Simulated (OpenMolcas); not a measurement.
# Nb³⁺ among point charges: CASSCF and CASPT2 levels and susceptibility

Aim: the splitting of the states of Nb³⁺ in the field of 6 point charges, its lowest levels with spin-orbit coupling and its magnetic susceptibility.

The numbers are computed with OpenMolcas 26.06 (state-averaged CASSCF and CASPT2, spin-orbit coupling by RASSI with atomic mean-field integrals), except any that are marked as measured or tabulated.

## Step 1: Starting point

| Quantity | Value |
| --- | --- |
| Species | Nb³⁺ (niobium, Z = 41, 38 electrons) |
| Basis | ANO-RCC-VDZP [6s5p3d1f], 43 functions |
| Scalar Hamiltonian | DKH2, point nucleus |
| Inactive shells | 1s 2s 2p 3s 3p 3d 4s 4p |
| Active space | 2 electrons in 5 orbitals (4d) |
| Some configurations of this space | 4d2 |
| Orbitals | optimised for each spin and parity, averaged over all roots |

Outer shells as boxes (Hund's rule):

4d2
```
4d [↑ ][↑ ][  ][  ][  ]
```

The ion sits among 6 point charges of -1 e arranged as a trigonal prism (D3h), 1.92 Å from the ion, with a polar angle of 58.4° against the regular 49.1°.

Each step is its own input file, run in one work folder so that later steps find the files of earlier ones. Labels, J, g values, rates, χT and fits are worked out afterwards by a script from the matrices that RASSI stores.

## Step 2: GATEWAY and SEWARD: basis and integrals

a.inp reads:

```
&GATEWAY
Coord
1

Nb 0.0 0.0 0.0
Basis=ANO-RCC-VDZP
Group=NoSym
NoMove
AngMom=0.0 0.0 0.0
AMFI
XField
6 Angstrom 0
1.635825 0.000000 1.005225 -1.000000
-0.817912 1.416666 1.005225 -1.000000
-0.817912 -1.416666 1.005225 -1.000000
1.635825 0.000000 -1.005225 -1.000000
-0.817912 1.416666 -1.005225 -1.000000
-0.817912 -1.416666 -1.005225 -1.000000
&SEWARD
```

Standard output:

```text
Basis set label: NB.ANO-RCC...6S5P3D1F.

      Electronic valence basis set:
      ------------------
      Associated Effective Charge  41.000000 au
      Associated Actual Charge     41.000000 au
      Nuclear Model: Point charge

      Shell  nPrim  nBasis  Cartesian Spherical Contaminant
         s      21       6        X
         p      18       5        X
         d      13       3                 X
         f       6       1                 X
                  Relativistic Douglas-Kroll-Hess integrals:
                    - DKH order of Hamiltonian: 2
                    - DKH order of Properties : 0
                  Atomic mean-field integrals
```

## Step 3: Reference wave functions, triplets, 10 roots

a.inp reads:

```
&RASSCF
FileOrb=start.orb
Symmetry=1
Spin=3
nActEl=2 0 0
Inactive=18
Ras2=5
CIRoot=10 10 1
SDav=10
CIMx=300
Iter=120 100
PrWF=0.3
OrbListing=Nothing
MaxOrb=0
>>> COPY $Project.JobIph JOB001
```

start.orb holds the contracted functions of the basis, ordered by shell, or the orbitals of the step before.

Standard output (excerpt; [...] marks lines left out):

```text
[...]
      Number of active orbitals                  5
[...]
      Spin quantum number                      1.0
[...]
      Active orbitals                            5
[...]
      Number of CSFs                            10
      Number of root(s) required                10
[...]
      Convergence after 13 iterations
[...]
      Natural orbitals and occupation numbers for root  1
      sym 1:   1.000000  -0.000000   1.000000   0.000000   0.000000
      Natural orbitals and occupation numbers for root  2
      sym 1:   0.000000   1.000000   1.000000  -0.000000   0.000000
      Natural orbitals and occupation numbers for root  3
      sym 1:   0.149608  -0.000000   0.850392   0.149608   0.850392
::    RASSCF root number  1 Total energy:  -3820.20544113
::    RASSCF root number  2 Total energy:  -3820.20544112
::    RASSCF root number  3 Total energy:  -3820.18707364
[...]
::    RASSCF root number  7 Total energy:  -3820.16723015
::    RASSCF root number  8 Total energy:  -3820.13416710
::    RASSCF root number  9 Total energy:  -3820.13416706
::    RASSCF root number 10 Total energy:  -3820.12456970
```

## Step 4: Reference wave functions, singlets, 15 roots

a.inp reads:

```
&RASSCF
FileOrb=start.orb
Symmetry=1
Spin=1
nActEl=2 0 0
Inactive=18
Ras2=5
CIRoot=15 15 1
SDav=15
CIMx=300
Iter=120 100
PrWF=0.3
OrbListing=Nothing
MaxOrb=0
>>> COPY $Project.JobIph JOB002
```

Standard output (excerpt; [...] marks lines left out):

```text
[...]
      Number of active orbitals                  5
[...]
      Spin quantum number                      0.0
[...]
      Active orbitals                            5
[...]
      Number of CSFs                            15
      Number of root(s) required                15
[...]
      Convergence after 13 iterations
[...]
      Natural orbitals and occupation numbers for root  1
      sym 1:   0.005231   0.005231   1.784600   0.102469   0.102469
      Natural orbitals and occupation numbers for root  2
      sym 1:   0.000000   0.950606   0.950718   0.049338   0.049338
      Natural orbitals and occupation numbers for root  3
      sym 1:   0.923968   0.000730   0.976627   0.049338   0.049338
::    RASSCF root number  1 Total energy:  -3820.17043161
::    RASSCF root number  2 Total energy:  -3820.16085384
::    RASSCF root number  3 Total energy:  -3820.16085383
[...]
::    RASSCF root number 12 Total energy:  -3820.10372290
::    RASSCF root number 13 Total energy:  -3820.10372290
::    RASSCF root number 14 Total energy:  -3820.10323989
::    RASSCF root number 15 Total energy:  -3820.01413601
```

## Step 5: State interaction with spin-orbit coupling

a.inp reads:

```
&RASSI
NrOfJobIphs=2 10 15
1 2 3 4 5 6 7 8 9 10
1 2 3 4 5 6 7 8 9 10 11 12 13 14 15
IphNames
JOB001
JOB002
EJob
SpinOrbit
DIPRint=1.0
SOCoupling=1000.0
Subsets=2
Property=9
'ANGMOM' 1 'ANGMOM' 2 'ANGMOM' 3 'MLTPL  1' 1 'MLTPL  1' 2 'MLTPL  1' 3
'AMFI' 1 'AMFI' 2 'AMFI' 3
SOProperty=3
'ANGMOM' 1 'ANGMOM' 2 'ANGMOM' 3
```

Standard output:

```text
SPIN-FREE ENERGIES:
  (Shifted by EMIN (a.u.) =      -3820.2054411268)

 SF State       Relative EMIN(au)   Rel lowest level(eV)    D:o, cm**(-1)      L_eff

     1             0.0000000000        0.0000000000              0.0000         2.9
     2             0.0000000058        0.0000001573              0.0013         2.9
     3             0.0183674835        0.4998046880           4031.1967         2.8
     4             0.0183675059        0.4998052983           4031.2016         2.8
    11             0.0350095135        0.9526573931           7683.7001         3.0
     5             0.0356311507        0.9695730051           7820.1337         2.9
     6             0.0363231826        0.9884041524           7972.0171         2.9
     7             0.0382109803        1.0397737441           8386.3408         2.9
    12             0.0445872911        1.2132819996           9785.7793         2.5
    13             0.0445872950        1.2132821063           9785.7801         2.5
    14             0.0657495925        1.7891375566          14430.3676         3.2
    15             0.0657496288        1.7891385441          14430.3755         3.2
     8             0.0712740296        1.9394651496          15642.8414         1.2
     9             0.0712740706        1.9394662642          15642.8504         1.2
    10             0.0808714267        2.2006236281          17749.2266         1.0
    16             0.0843405277        2.2950226768          18510.6062         3.0
    17             0.0843405352        2.2950228799          18510.6079         3.0
    18             0.0892524345        2.4286824693          19588.6452         3.1
    19             0.0946702092        2.5761076282          20777.7093         3.8
    20             0.0946702141        2.5761077613          20777.7103         3.8
    21             0.0996839186        2.7125376120          21878.0913         3.9
    22             0.1017182276        2.7678939799          22324.5705         3.6
    23             0.1017182286        2.7678940066          22324.5707         3.6
    24             0.1022012350        2.7810372809          22430.5784         3.9
    25             0.1913051118        5.2056772880          41986.6189         0.6
     Dipole printing threshold changed to   1.00000000E+00

++ Dipole transition strengths (spin-free states):
   -----------------------------------------------
     for osc. strength at least  1.00000000E+00

  ( Max oscillator strength is only    1.4119153862759612E-004 )
--
Eigenvalues of complex Hamiltonian:
   -----------------------------------
  (Shifted by EMIN (a.u.) =      -3820.2054411268)

 SO State       Relative EMIN(au)   Rel lowest level(eV)    D:o, cm**(-1)     J-value

     1            -0.0031870135        0.0000000014              0.0000         2.3
     2            -0.0031870136        0.0000000000              0.0000         2.3
     3            -0.0008088815        0.0647122705            521.9397         2.4
     4            -0.0008088758        0.0647124247            521.9409         2.4
     5             0.0023679465        0.1511581646           1219.1728         2.4
     6             0.0023700777        0.1512161565           1219.6406         2.4
     7             0.0150920280        0.4973980608           4011.7859         2.5
     8             0.0169917380        0.5490918017           4428.7241         2.8
     9             0.0181926305        0.5817697534           4692.2895         2.9
    10             0.0181926523        0.5817703449           4692.2943         2.9
    11             0.0200823063        0.6331904498           5107.0254         3.0
    12             0.0200823063        0.6331904497           5107.0254         3.0
    13             0.0314048499        0.9412925562           7592.0365         1.7
    14             0.0314048502        0.9412925660           7592.0365         1.7
    15             0.0357732057        1.0601615755           8550.7798         3.0
    16             0.0357852637        1.0604896902           8553.4262         1.9
    17             0.0364726449        1.0791942840           8704.2889         1.9
    18             0.0385014676        1.1344013629           9149.5640         3.2
    19             0.0385014683        1.1344013804           9149.5642         3.2
    20             0.0388545880        1.1440102590           9227.0650         3.5
    21             0.0399361832        1.1734419628           9464.4477         1.6
    22             0.0399361834        1.1734419671           9464.4477         1.6
    23             0.0449304262        1.3093422382          10560.5574         1.8
    24             0.0449304297        1.3093423331          10560.5581         1.8
    25             0.0652168214        1.8613631724          15012.9065         2.9
    26             0.0652168460        1.8613638418          15012.9118         2.9
    27             0.0696344122        1.9815719429          15982.4556         1.2
    28             0.0700509130        1.9929055075          16073.8669         1.3
    29             0.0711395343        2.0225284033          16312.7917         1.8
    30             0.0711395628        2.0225291780          16312.7980         1.8
    31             0.0728872760        2.0700868764          16696.3767         1.3
    32             0.0728872762        2.0700868815          16696.3767         1.3
    33             0.0802100614        2.2693500188          18303.5423         2.0
    34             0.0802100696        2.2693502425          18303.5441         2.0
    35             0.0806283680        2.2807327213          18395.3500         1.9
    36             0.0861416586        2.4307570015          19605.3774         2.5
    37             0.0861416602        2.4307570438          19605.3777         2.5
    38             0.0900459012        2.5369968552          20462.2596         3.0
    39             0.0948127554        2.6667095639          21508.4632         1.5
    40             0.0948127602        2.6667096950          21508.4642         1.5
    41             0.0997632754        2.8014200773          22594.9767         2.8
Weights of the five most important spin-orbit-free states for each spin-orbit state.

 SO State  Total energy (au)           Spin-free states, spin, and weights
 -------------------------------------------------------------------------------------------------------
    1        -0.003187       1 1.0  0.4887    2 1.0  0.4887    4 1.0  0.0202   14 0.0  0.0015   16 0.0  0.0005
    2        -0.003187       1 1.0  0.4887    2 1.0  0.4887    3 1.0  0.0202   15 0.0  0.0015   17 0.0  0.0005
    3        -0.000809       1 1.0  0.9683    4 1.0  0.0109    3 1.0  0.0109   13 0.0  0.0037    5 1.0  0.0031
    4        -0.000809       2 1.0  0.9683    3 1.0  0.0109    4 1.0  0.0109   12 0.0  0.0037    5 1.0  0.0031
    5         0.002368       2 1.0  0.4971    1 1.0  0.4971    5 1.0  0.0052   24 0.0  0.0005   16 0.0  0.0000
    6         0.002370       2 1.0  0.4972    1 1.0  0.4972    6 1.0  0.0050   21 0.0  0.0006    3 1.0  0.0000
    7         0.015092       3 1.0  0.4584    4 1.0  0.4584   11 0.0  0.0427    7 1.0  0.0397   18 0.0  0.0006
    8         0.016992       3 1.0  0.5000    4 1.0  0.5000    9 1.0  0.0000    8 1.0  0.0000    2 1.0  0.0000
    9         0.018193       3 1.0  0.9536    7 1.0  0.0245    2 1.0  0.0102    1 1.0  0.0102   17 0.0  0.0011
   10         0.018193       4 1.0  0.9536    7 1.0  0.0245    1 1.0  0.0102    2 1.0  0.0102   16 0.0  0.0011
   11         0.020082       4 1.0  0.4881    3 1.0  0.4881    2 1.0  0.0218   22 0.0  0.0011   12 0.0  0.0005
   12         0.020082       4 1.0  0.4881    3 1.0  0.4881    1 1.0  0.0218   23 0.0  0.0011   13 0.0  0.0005
```

These steps: 9.5 s of run time, 1 thread, shared host.

States without spin-orbit coupling:

```
state  degeneracy  E (cm-1)  free-ion L (%)
   3E           2         0         F (100)
   3E           2      4031          F (91)
  1A1           1      7684          D (51)
  3A1           1      7820         F (100)
  3A2           1      7972         F (100)
  3A2           1      8386          F (99)
   1E           2      9786          D (79)
   1E           2     14430          G (54)
   3E           2     15643          P (91)
  3A2           1     17749          P (99)
   1E           2     18511          D (54)
  1A1           1     19589          G (50)
   1E           2     20778         G (100)
  1A1           1     21878         G (100)
   1E           2     22325          G (79)
  1A2           1     22431         G (100)
  1A1           1     41987          S (95)
```

With spin-orbit coupling:

```
E (cm-1)  Degeneracy  Label  2S+1               g
     0.0           2      E     3  0.00 0.00 0.14
   521.9           2      E     3  0.00 0.00 3.85
    1219           1     A2     3                
    1220           1     A1     3                
    4012           1     A1     3                
    4429           1     A2     3                
    4692           2      E     3  0.00 0.00 1.95
    5107           2      E     3  0.00 0.00 5.90
    7592           2      E     3  0.00 0.00 1.89
    8551           1     A1     1                
    8553           1     A2     3                
    8704           1     A1     3                
    9150           2      E     3  0.00 0.00 3.94
    9227           1     A1     3                
    9464           2      E     3  0.00 0.00 9.79
   10561           2      E     1  0.00 0.00 3.72
   15013           2      E     1  0.00 0.00 1.99
   15982           1     A1     3                
   16074           1     A2     3                
   16313           2      E     3  0.00 0.00 1.93
   16696           2      E     3  0.00 0.00 5.85
   18304           2      E     3  0.00 0.00 3.55
   18395           1     A1     3                
   19605           2      E     1  0.00 0.00 2.20
```

Labels of spin-orbit levels are those of the rotation subgroup (D3 for D3h). Principal g values are given for doublets only; a zero marks a field direction without first-order Zeeman splitting.

Powder χT (cm³ K/mol): 0.00 at 2 K, 0.01 at 5 K, 0.01 at 10 K, 0.02 at 20 K, 0.05 at 50 K, 0.10 at 100 K, 0.15 at 150 K, 0.21 at 200 K, 0.27 at 250 K, 0.32 at 300 K.

Orbitals of the lowest block (energies include the constant potential of the surroundings):

```
shell     space  energy (hartree)  mean occupation  ⟨r²⟩ (bohr²)
   1s  inactive         -700.7703            2.000       0.00172
   2s  inactive         -100.3515            2.000        0.0292
   2p  inactive          -89.3674            6.000        0.0231
   3s  inactive          -17.5327            2.000         0.222
   3p  inactive          -13.8323            6.000         0.228
   3d  inactive           -7.7634           10.000         0.224
   4s  inactive           -2.1697            2.000          1.52
   4p  inactive           -1.0730            6.000          1.86
   4d      RAS2                              2.000          3.93
```

(Continued in part 2 of 2.)

Run times: of two timed runs behind this, the shorter took 4.1 s of wall time and the longer 9.5 s, on one thread (processor not recorded).
